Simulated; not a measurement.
**triplet C2H4AlCl: levels of theory compared**

We compute a comparison of 4 runs (U-r2SCAN0/def2-SVP, U-revPBE/def2-SVP, UB2PLYP/def2-SVP, UMP2/def2-SVP) of triplet C2H4AlCl. 

The calculation is run with an electronic-structure code.

55 further runs of the same task are left out: 55 set aside as unsound or not needed. Runs told in other sessions of the task aren't counted.

## 1. The system as given

C2H4AlCl: 8 atoms, total charge 0, spin state triplet. SMILES of the parent species: `C=[CH][AlH][Cl]`. The coordinates come from a PBE0-D4/def2-TZVP relaxation. That shape belongs to the parent species and isn't relaxed for this state.

Bond lengths: C1–C2 1.335 Å, C2–Al3 1.929 Å, Al3–Cl4 2.104 Å, C1–H5 1.088 Å, C1–H6 1.088 Å, C2–H7 1.090 Å, Al3–H8 1.576 Å. Angles: C1–C2–Al3 121.5°, C2–Al3–Cl4 116.6°, C1–C2–H7 117.1°, Al3–C2–H7 121.4°, C2–C1–H5 121.8°, C2–C1–H6 122.6°, C2–Al3–H8 125.7°, Cl4–Al3–H8 117.6°, H5–C1–H6 115.6°.

## 2. A single-point energy at U-r2SCAN0/def2-SVP (run 1)

The input, job.yaml:

```yaml
crystal:
  periodic: [false, false, false]
  atoms:
    - {symbol: C, position_ang: [-0.360500, 1.303800, -0.310600]}
    - {symbol: C, position_ang: [0.455600, 0.478900, 0.350300]}
    - {symbol: Al, position_ang: [0.279600, -1.437300, 0.212700]}
    - {symbol: Cl, position_ang: [-1.264200, -2.156100, -1.022900]}
    - {symbol: H, position_ang: [-1.156200, 0.930300, -0.951000]}
    - {symbol: H, position_ang: [-0.276800, 2.387000, -0.246600]}
    - {symbol: H, position_ang: [1.226800, 0.936000, 0.970800]}
    - {symbol: H, position_ang: [1.187800, -2.499800, 0.941600]}
basis:
  gaussian: {orbitals: def2-SVP}
magnetization: {spin_polarized: true, initial_magnetization: 2}
hamiltonian: {xc: {name: r2SCAN0}}
accuracy: high
output: {orbitals: {seedname: orbitals}}
```

On the command line:

```bash
$ dft run job.yaml --threads 1 --pin off --max-ram 3480MiB --events-out events.jsonl --progress --plain --runs-dir runs
```

Standard output:

```text
Warning: RAYON_NUM_THREADS=1 ignored (pool sized by the plan → 1); use --threads N
Functional definition: r2SCAN0
  name "r2SCAN0"
  parameter a = 0.25
  parameter k0 = 0.174
  parameter k1 = 0.065
  parameter a1 = 4.9479
  exchange = (1 - a)*r2scan_x(k0 = k0, k1 = k1, a1 = a1) + a*exact_x
  correlation = r2scan_c
1846 factors; integrals over basis functions are off by at most 6.7e-9 eV
mean field evaluation 1: about -21230.6539 eV, gradient 4.2e1 eV
mean field evaluation 2: about -21145.1553 eV, gradient 1.0e2 eV
mean field evaluation 4: about -21244.9002 eV, gradient 6.2e0 eV
mean field evaluation 8: about -21245.3646 eV, gradient 7.7e-1 eV
mean field evaluation 16: about -21245.3707 eV, gradient 1.5e-3 eV
mean field evaluation 32: about -21245.3707 eV, gradient 1.0e-7 eV
mean field -21245.37069596 eV, -780.7529724470 hartree, gradient 1.2e-8 eV, S^2 2.009390; 2 other end points of the search recorded, 0 dependent functions left out
reference -21245.37069808 eV, -780.7529725248 hartree; 24, 22 occupied and 60, 62 virtual orbitals, 1846 factors
Total energy: -21245.37069808 eV, -780.7529725248 hartree
```

Run time: 60 s. Hardware: 1 thread of Arm Neoverse N1, shared host; peak memory 0.55 GiB.

## 3. The energy at U-revPBE/def2-SVP (run 2)

The input, in.yaml:

```yaml
crystal:
  periodic: [false, false, false]
  atoms:
    - {symbol: C, position_ang: [-0.360500, 1.303800, -0.310600]}
    - {symbol: C, position_ang: [0.455600, 0.478900, 0.350300]}
    - {symbol: Al, position_ang: [0.279600, -1.437300, 0.212700]}
    - {symbol: Cl, position_ang: [-1.264200, -2.156100, -1.022900]}
    - {symbol: H, position_ang: [-1.156200, 0.930300, -0.951000]}
    - {symbol: H, position_ang: [-0.276800, 2.387000, -0.246600]}
    - {symbol: H, position_ang: [1.226800, 0.936000, 0.970800]}
    - {symbol: H, position_ang: [1.187800, -2.499800, 0.941600]}
basis:
  gaussian: {orbitals: def2-SVP}
magnetization: {spin_polarized: true, initial_magnetization: 2}
output: {orbitals: {seedname: orbitals}}
hamiltonian: {xc: {name: revPBE}}
accuracy: high
```

On the command line:

```bash
$ dft run in.yaml --threads 1 --pin off --max-ram 3480MiB --events-out events.jsonl --progress --plain --runs-dir runs
```

Standard output:

```text
Warning: RAYON_NUM_THREADS=1 ignored (pool sized by the plan → 1); use --threads N
Functional definition: revPBE
  name "revPBE"
  parameter kappa = 1.245
  parameter beta = 0.06672455060314922
  exchange = pbe_x(kappa = kappa, mu = beta*pi^2/3)
  correlation = pbe_c(beta = beta)
1846 factors; integrals over basis functions are off by at most 6.7e-9 eV
mean field evaluation 1: about -21222.6538 eV, gradient 5.2e1 eV
mean field evaluation 2: about -20993.2893 eV, gradient 1.4e2 eV
mean field evaluation 4: about -21234.1486 eV, gradient 3.3e1 eV
mean field evaluation 8: about -21243.8389 eV, gradient 1.3e0 eV
mean field evaluation 16: about -21243.8447 eV, gradient 5.9e-4 eV
mean field evaluation 32: about -21240.0332 eV, gradient 1.7e1 eV
mean field evaluation 64: about -21243.6362 eV, gradient 8.0e-1 eV
mean field -21243.84474422 eV, -780.6968947549 hartree, gradient 5.1e-8 eV, S^2 2.005675; 6 other end points of the search recorded, 0 dependent functions left out
reference -21243.84474870 eV, -780.6968949197 hartree; 24, 22 occupied and 60, 62 virtual orbitals, 1846 factors
Total energy: -21243.84474870 eV, -780.6968949197 hartree
```

It took 26 s on 1 thread of Arm Neoverse N1, shared host; peak memory 0.27 GiB.

## 4. The energy at UB2PLYP/def2-SVP (run 3)

Edit job.yaml of step 2 so:

```diff
@@ -1 +1,3 @@
+basis:
+  gaussian: {orbitals: def2-SVP}
 crystal:
@@ -11,6 +13,5 @@
     - {symbol: H, position_ang: [1.187800, -2.499800, 0.941600]}
-basis:
-  gaussian: {orbitals: def2-SVP}
 magnetization: {spin_polarized: true, initial_magnetization: 2}
-hamiltonian: {xc: {name: r2SCAN0}}
+hamiltonian: {xc: {name: B2PLYP}}
+correlation: {frozen_orbitals: {Al: 5, C: 1, Cl: 5, H: 0}}
 accuracy: high
```

On the command line:

```bash
$ dft run job.yaml --threads 1 --pin off --max-ram 3480MiB --events-out events.jsonl --progress --plain --runs-dir runs
```

Standard output (excerpt; [...] marks lines left out):

```text
Warning: RAYON_NUM_THREADS=1 ignored (pool sized by the plan → 1); use --threads N
Functional definition: B2PLYP
  name "B2PLYP"
[...]
1846 factors; integrals over basis functions are off by at most 6.7e-9 eV
[...]
mean field -21234.67274176 eV, -780.3598298815 hartree, gradient 8.9e-8 eV, S^2 2.007733; 4 other end points of the search recorded, 0 dependent functions left out
12 core orbitals not correlated: weight in the atoms' cores, before any rotation towards them, 1.000 or more for the frozen orbitals, at most 0.000 for the correlated occupied ones
reference -21234.67276754 eV, -780.3598308289 hartree; 12, 10 occupied and 60, 62 virtual orbitals, 1846 factors
second order -13.74477355 eV of doubles, -0.00000000 eV of singles
Total energy: -21238.38385640 eV, -780.4962108289 hartree
```

Run time: 33 s. Hardware: 1 thread of Arm Neoverse N1, shared host; peak memory 0.54 GiB.

## 5. The energy at UMP2/def2-SVP (run 4)

The input, input.yaml:

```yaml
basis:
  gaussian:
    orbitals: def2-SVP
crystal:
  periodic: [false, false, false]
  atoms:
    - {symbol: C, position_ang: [-0.360500, 1.303800, -0.310600]}
    - {symbol: C, position_ang: [0.455600, 0.478900, 0.350300]}
    - {symbol: Al, position_ang: [0.279600, -1.437300, 0.212700]}
    - {symbol: Cl, position_ang: [-1.264200, -2.156100, -1.022900]}
    - {symbol: H, position_ang: [-1.156200, 0.930300, -0.951000]}
    - {symbol: H, position_ang: [-0.276800, 2.387000, -0.246600]}
    - {symbol: H, position_ang: [1.226800, 0.936000, 0.970800]}
    - {symbol: H, position_ang: [1.187800, -2.499800, 0.941600]}
magnetization:
  spin_polarized: true
  initial_magnetization: 2
correlation:
  method: mp2
  frozen_orbitals: {Al: 5, C: 1, Cl: 5, H: 0}
accuracy: high
```

On the command line:

```bash
$ dft run input.yaml --threads 1 --pin off --max-ram 3480MiB --events-out events.jsonl --progress --plain --runs-dir runs
```

Standard output (excerpt; [...] marks lines left out):

```text
Warning: RAYON_NUM_THREADS=1 ignored (pool sized by the plan → 1); use --threads N
Functional definition: HF
  name "HF"
[...]
1846 factors; integrals over basis functions are off by at most 6.7e-9 eV
[...]
mean field -21201.48328038 eV, -779.1401396724 hartree, gradient 1.6e-8 eV, S^2 2.015381; 3 other end points of the search recorded, 0 dependent functions left out
12 core orbitals not correlated: weight in the atoms' cores, before any rotation towards them, 1.000 or more for the frozen orbitals, at most 0.000 for the correlated occupied ones
reference -21201.48328038 eV, -779.1401396724 hartree; 12, 10 occupied and 60, 62 virtual orbitals, 1846 factors
second order -11.21722435 eV of doubles, -0.00000000 eV of singles
Total energy: -21212.70050473 eV, -779.5523650639 hartree
```

Run time: 14 s. Hardware: 1 thread of Arm Neoverse N1, shared host; peak memory 0.31 GiB.

## 6. All runs side by side

```
run               level  frozen core orbitals  energy (Eh)  HOMO energy (eV)   ⟨S²⟩  wall time
  1  U-r2SCAN0/def2-SVP                     –  -780.752973             -4.71  2.009       60 s
  2   U-revPBE/def2-SVP                     –  -780.696895             -3.41  2.006       26 s
  3    UB2PLYP/def2-SVP                    12  -780.496211             -5.22  2.008       33 s
  4       UMP2/def2-SVP                    12  -779.552365                 –  2.015       14 s
```

## 7. Summary of results

| quantity | value |
| --- | --- |
| run 4: total energy | -779.55237 Eh |
| run 4: correlation energy (12 core orbitals frozen) | -412.2 mEh |
| run 4: ⟨S²⟩ of the reference determinant | 2.015 |

Totals of different functionals can't be ranked against each other. All runs together took 2.2 min, the longest 60 s.
